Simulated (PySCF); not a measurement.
**C5H7PS: NMR shifts and electronic excitations**

Wanted: the NMR shifts and electronic excitations of C5H7PS (`CC1=C[P@H](=S)C=C1`), by calculation.

Computed with PySCF 2.14.0, with density-fitted response routines of our own, on a single molecule in the gas phase. Atoms count from 0, in the outputs and in this text.

### Step 1. The molecule as given

14 atoms, charge 0, multiplicity 1; geometry from: GFN2-xTB, normal-mode sample at 300 K. It lies 1.31 eV above the xTB minimum.

Bonds of the start (Å): C0–C1 1.50, C1–C2 1.33, C2–P3 1.81, P3–S4 1.93, P3–C5 1.82, C5–C6 1.38, C6–C1 1.41, C0–H7 1.24, C0–H8 1.19, C0–H9 1.27, C2–H10 1.12, P3–H11 1.45, C5–H12 1.08, C6–H13 1.09.

### Step 2. Chemical shifts: PBE0/pcSseg-1

What the job is given:

```
{"job": {"kind": "nmr", "xc": "PBE0", "basis": "pcSseg-1"}, "charge": 0, "multiplicity": 1}
C     -2.090104    -0.495003     0.040048
C     -0.643550    -0.099810     0.063272
C     -0.153490     1.088389     0.418989
P      1.635460     1.036769     0.133658
S      2.628359     2.298219    -0.936218
C      1.646293    -0.711836    -0.378607
C      0.313231    -1.077386    -0.294943
H     -2.543068    -0.191096    -1.078833
H     -2.076112    -1.670342     0.219533
H     -2.608344     0.220697     0.952655
H     -0.798084     1.962368     0.683003
H      1.969993     0.862368     1.534701
H      2.429544    -1.438361    -0.530162
H     -0.000073    -2.114464    -0.422454
```

With the program's defaults for keys left out, this is: GIAO PBE0/pcSseg-1 NMR shielding, non-relativistic, gas phase.

On the command line:

```console
> OMP_NUM_THREADS=1 python probes_run.py task.json out
```

One launch serves the whole session: the jobs run in the order shown.

Output:

```text
coarse grid: 13024 points
cycle   1  E = -933.5573520737  dE =  1.014e+00  |g| = 4.259e-01  |ddm| = 3.669e+00
cycle   2  E = -933.5117395347  dE =  4.561e-02  |g| = 5.839e-01  |ddm| = 1.831e+00
cycle   3  E = -933.6102645873  dE = -9.853e-02  |g| = 1.155e-01  |ddm| = 1.264e+00
cycle   4  E = -933.6137466322  dE = -3.482e-03  |g| = 3.940e-02  |ddm| = 2.263e-01
cycle   5  E = -933.6140916144  dE = -3.450e-04  |g| = 1.606e-02  |ddm| = 4.595e-02
cycle   6  E = -933.6141538964  dE = -6.228e-05  |g| = 4.250e-03  |ddm| = 2.004e-02
cycle   7  E = -933.6141588508  dE = -4.954e-06  |g| = 1.193e-03  |ddm| = 7.665e-03
final grid: 117320 points
cycle   8  E = -933.6595014851  dE = -1.973e-05  |g| = 8.150e-03  |ddm| = 3.442e-02
cycle   9  E = -933.6594828307  dE =  1.865e-05  |g| = 1.131e-02  |ddm| = 2.618e-02
cycle  10  E = -933.6595193408  dE = -3.651e-05  |g| = 1.801e-03  |ddm| = 1.748e-02
cycle  11  E = -933.6595201827  dE = -8.419e-07  |g| = 2.769e-04  |ddm| = 1.921e-03
cycle  12  E = -933.6595201974  dE = -1.469e-08  |g| = 1.514e-04  |ddm| = 5.448e-04
cycle  13  E = -933.6595202038  dE = -6.369e-09  |g| = 2.645e-05  |ddm| = 2.509e-04
cycle  14  E = -933.6595202039  dE = -1.774e-10  |g| = 5.936e-06  |ddm| = 4.739e-05
converged SCF energy = -933.6595202039

GIAO shielding tensors (ppm)
atom      isotropic    diamagn.    paramagn.     s11        s22        s33       span
  0 C      133.196     247.082    -113.885    119.336    126.629    153.624     34.288
  1 C       29.014     266.150    -237.135    -80.681     19.278    148.446    229.127
  2 C       52.970     261.707    -208.737    -39.554     61.837    136.627    176.181
  3 P      307.152     961.489    -654.337    166.685    270.944    483.827    317.142
  4 S      813.899    1055.251    -241.352    631.139    890.799    919.760    288.621
  5 C       38.376     264.834    -226.458    -75.475     44.604    146.000    221.476
  6 C       25.331     256.564    -231.234    -93.787     42.597    127.182    220.969
  7 H       25.218      24.960       0.258     22.325     23.673     29.657      7.331
  8 H       26.488      27.003      -0.515     22.482     26.478     30.503      8.021
  9 H       24.957      25.265      -0.309     21.036     24.869     28.965      7.929
 10 H       24.723      32.278      -7.555     22.148     25.124     26.897      4.750
 11 H       23.685      25.800      -2.115     19.067     20.209     31.778     12.711
 12 H       24.507      31.576      -7.069     21.916     25.174     26.431      4.515
 13 H       24.502      33.205      -8.703     21.945     22.847     28.716      6.771
```

It took 32 s on 1 thread of AMD EPYC 7R43, shared host; peak memory 0.77 GiB.

Shifts follow as δ = σ(reference) − σ, with reference shieldings (ppm) from runs at the same level and on the same kind of geometry: 1H TMS 31.72, 13C TMS 186.9, 31P H3PO4 318.4, 33S CS2 504. The references are single molecules in the gas phase. Each atom is listed at this fixed geometry, with no averaging over motion; a spectrum would average atoms that exchange fast.

| atoms | environment | σ (ppm) | δ (ppm) |
| --- | --- | --- | --- |
| C6 | alkene CH | 25.3 | 161.6 |
| C1 | fully substituted alkene carbon | 29.0 | 157.9 |
| C5 | alkene CH | 38.4 | 148.5 |
| C2 | alkene CH | 53.0 | 134.0 |
| C0 | allylic methyl carbon | 133.2 | 53.7 |
| H11 | hydrogen on a phosphorus bonded to 2 C, S, in a 5-membered ring | 23.68 | 8.03 |
| H13 | hydrogen on an alkene CH | 24.50 | 7.21 |
| H12 | hydrogen on an alkene CH | 24.51 | 7.21 |
| H10 | hydrogen on an alkene CH | 24.72 | 6.99 |
| H9 | hydrogen on an allylic methyl carbon | 24.96 | 6.76 |
| H7 | hydrogen on an allylic methyl carbon | 25.22 | 6.50 |
| H8 | hydrogen on an allylic methyl carbon | 26.49 | 5.23 |
| P3 | phosphorus bonded to 2 C, S, H, in a 5-membered ring | 307.2 | 11.2 |
| S4 | sulfur bonded to P | 814 | -310 |

Charges from the same density, by scheme (e):

| atoms | Mulliken | IAO | Hirshfeld | ESP fit |
| --- | --- | --- | --- | --- |
| C0 | -0.26 | -0.34 | -0.08 | -0.70 |
| C1 | -0.22 | 0.03 | 0.00 | 0.43 |
| C2 | -0.32 | -0.41 | -0.10 | -0.40 |
| P3 | 0.57 | 0.96 | 0.29 | 0.22 |
| S4 | -0.36 | -0.55 | -0.32 | -0.32 |
| C5 | -0.30 | -0.40 | -0.09 | -0.26 |
| C6 | -0.04 | -0.13 | -0.04 | -0.21 |

Mayer bond orders: C0–C1 1.00, C1–C2 1.72, C2–P3 0.87, P3–S4 1.73, P3–C5 0.87, C5–C6 1.77, C6–C1 1.09.

Ring of atoms C1, C2, P3, C5, C6: NICS(0) -2.1, NICS(1) -4.3, NICS(1)zz -4.6 ppm.

### Step 3. Excited states and response: PBE0/def2-SVPD

Same as in step 2 but for these lines:

```diff
@@ -1,2 +1,2 @@
-{"job": {"kind": "nmr", "xc": "PBE0", "basis": "pcSseg-1"}, "charge": 0, "multiplicity": 1}
+{"job": {"kind": "uv", "xc": "PBE0", "basis": "def2-SVPD", "nstates": 5, "ntriplets": 2}, "charge": 0, "multiplicity": 1}
 C     -2.090104    -0.495003     0.040048
```

Method: TDDFT PBE0/def2-SVPD, vertical, gas phase, core orbitals frozen in the response.

Output:

```text
coarse grid: 13024 points
cycle   1  E = -933.2114385593  dE =  9.511e-01  |g| = 3.979e-01  |ddm| = 6.504e+00
cycle   2  E = -933.1735350865  dE =  3.790e-02  |g| = 5.272e-01  |ddm| = 1.962e+00
cycle   3  E = -933.2605237957  dE = -8.699e-02  |g| = 1.058e-01  |ddm| = 1.263e+00
cycle   4  E = -933.2636814758  dE = -3.158e-03  |g| = 3.705e-02  |ddm| = 3.044e-01
cycle   5  E = -933.2639911958  dE = -3.097e-04  |g| = 1.581e-02  |ddm| = 9.040e-02
cycle   6  E = -933.2640558970  dE = -6.470e-05  |g| = 3.344e-03  |ddm| = 3.770e-02
cycle   7  E = -933.2640591685  dE = -3.271e-06  |g| = 9.411e-04  |ddm| = 1.368e-02
final grid: 117320 points
cycle   8  E = -933.3662762418  dE = -1.966e-05  |g| = 7.914e-03  |ddm| = 1.418e-01
cycle   9  E = -933.3662569767  dE =  1.927e-05  |g| = 1.106e-02  |ddm| = 4.434e-02
cycle  10  E = -933.3662944550  dE = -3.748e-05  |g| = 1.687e-03  |ddm| = 2.788e-02
cycle  11  E = -933.3662952135  dE = -7.585e-07  |g| = 3.015e-04  |ddm| = 3.637e-03
cycle  12  E = -933.3662952338  dE = -2.035e-08  |g| = 1.339e-04  |ddm| = 9.569e-04
cycle  13  E = -933.3662952390  dE = -5.175e-09  |g| = 3.039e-05  |ddm| = 4.129e-04
cycle  14  E = -933.3662952392  dE = -2.742e-10  |g| = 6.548e-06  |ddm| = 1.157e-04
converged SCF energy = -933.3662952392

Static polarisability (au): isotropic 107.833, principal 81.773 98.422 143.305

Singlet excitations
state   eV       nm        f      main configurations
  1   3.0935    400.8   0.00027   H->L 0.97
  2   3.2524    381.2   0.00684   H-1->L 0.97
  3   4.3855    282.7   0.03941   H-2->L 0.97
  4   5.5012    225.4   0.00074   H->L+1 0.59, H->L+3 0.11, H->L+2 0.11
  5   5.7635    215.1   0.02328   H-1->L+1 0.49, H->L+1 0.20, H-1->L+2 0.14

Triplet excitations (Tamm-Dancoff, eV): 2.3873 3.0172
```

Run time: 33 s. Hardware: 1 thread of AMD EPYC 7R43, shared host; peak memory 0.85 GiB.

The orbitals next to the gap, with their largest atomic shares:

| orbital | eV | atoms |
| --- | --- | --- |
| HOMO−3 | -9.31 | C6 21 %, C1 15 %, C5 12 % |
| HOMO−2 | -7.52 | C2 26 %, C5 22 %, C1 14 % |
| HOMO−1 | -6.70 | S4 71 %, P3 17 %, C2 4 % |
| HOMO | -6.59 | S4 68 %, P3 13 %, C5 8 % |
| LUMO | -2.33 | C5 21 %, C6 18 %, C2 17 % |
| LUMO+1 | 0.05 | C0 18 %, H9 9 %, C6 9 % |
| LUMO+2 | 0.50 | H7 16 %, C0 15 %, S4 12 % |

With each of the 5 states as a Gaussian band of 0.4 eV half-width at 1/e, the curve within the window shown has maxima at 381 nm (ε 290), 282 nm (ε 1,600), 215 nm (ε 960) L/(mol cm). Beyond the last state computed it falls off for lack of states. The curve at chosen wavelengths:

| nm | ε (L/mol/cm) |
| --- | --- |
| 204 | 541 |
| 216 | 957 |
| 227 | 542 |
| 239 | 157 |
| 251 | 266 |
| 262 | 783 |
| 274 | 1432 |
| 286 | 1563 |
| 297 | 1188 |
| 309 | 657 |
| 321 | 307 |
| 332 | 176 |
| 344 | 166 |
| 356 | 215 |
| 368 | 265 |
| 379 | 286 |
| 391 | 275 |
| 403 | 237 |
| 414 | 191 |
| 426 | 140 |
| 438 | 97 |
| 449 | 66 |
| 461 | 41 |
| 473 | 25 |
| 484 | 16 |
| 496 | 9 |

Further results of this job:

| property | computed |
| --- | --- |
| dipole moment (D) | 5.13 |
| polarisability (Å³) | 15.98 |
| HOMO–LUMO gap (eV) | 4.26 |
| −ε(HOMO) (eV) | 6.59 |

### Step 4. What came out

| quantity | value |
| --- | --- |
| 13C shifts against TMS (PBE0/pcSseg-1) | 161.6, 157.9, 148.5, 134.0, 53.7 ppm |
| 1H shifts against TMS (PBE0/pcSseg-1) | 8.03, 7.21, 7.21, 6.99, 6.76, 6.50, 5.23 ppm |
| 31P shifts against H3PO4 (PBE0/pcSseg-1) | 11.2 ppm |
| 33S shifts against CS2 (PBE0/pcSseg-1) | -310 ppm |
| lowest singlet (PBE0/def2-SVPD) | 3.09 eV (401 nm), f = 0.000 |
| brightest single state of those computed | state 3, 4.39 eV, f = 0.039 |
| lowest triplet | 2.39 eV |

Shifts at one fixed geometry are not the observed spectrum, which averages over the motion. At PBE0/pcSseg-1: Shielding is most anisotropic at P3 (span 317 ppm, paramagnetic term -654 ppm). The first singlet state (HOMO→LUMO 0.97) lies at 3.09 eV and is dark; of the 5 states computed, the strongest absorption comes from state 3 at 4.39 eV. The lowest triplet lies 0.71 eV below the lowest singlet (triplets in Tamm-Dancoff, singlets in full TDDFT).
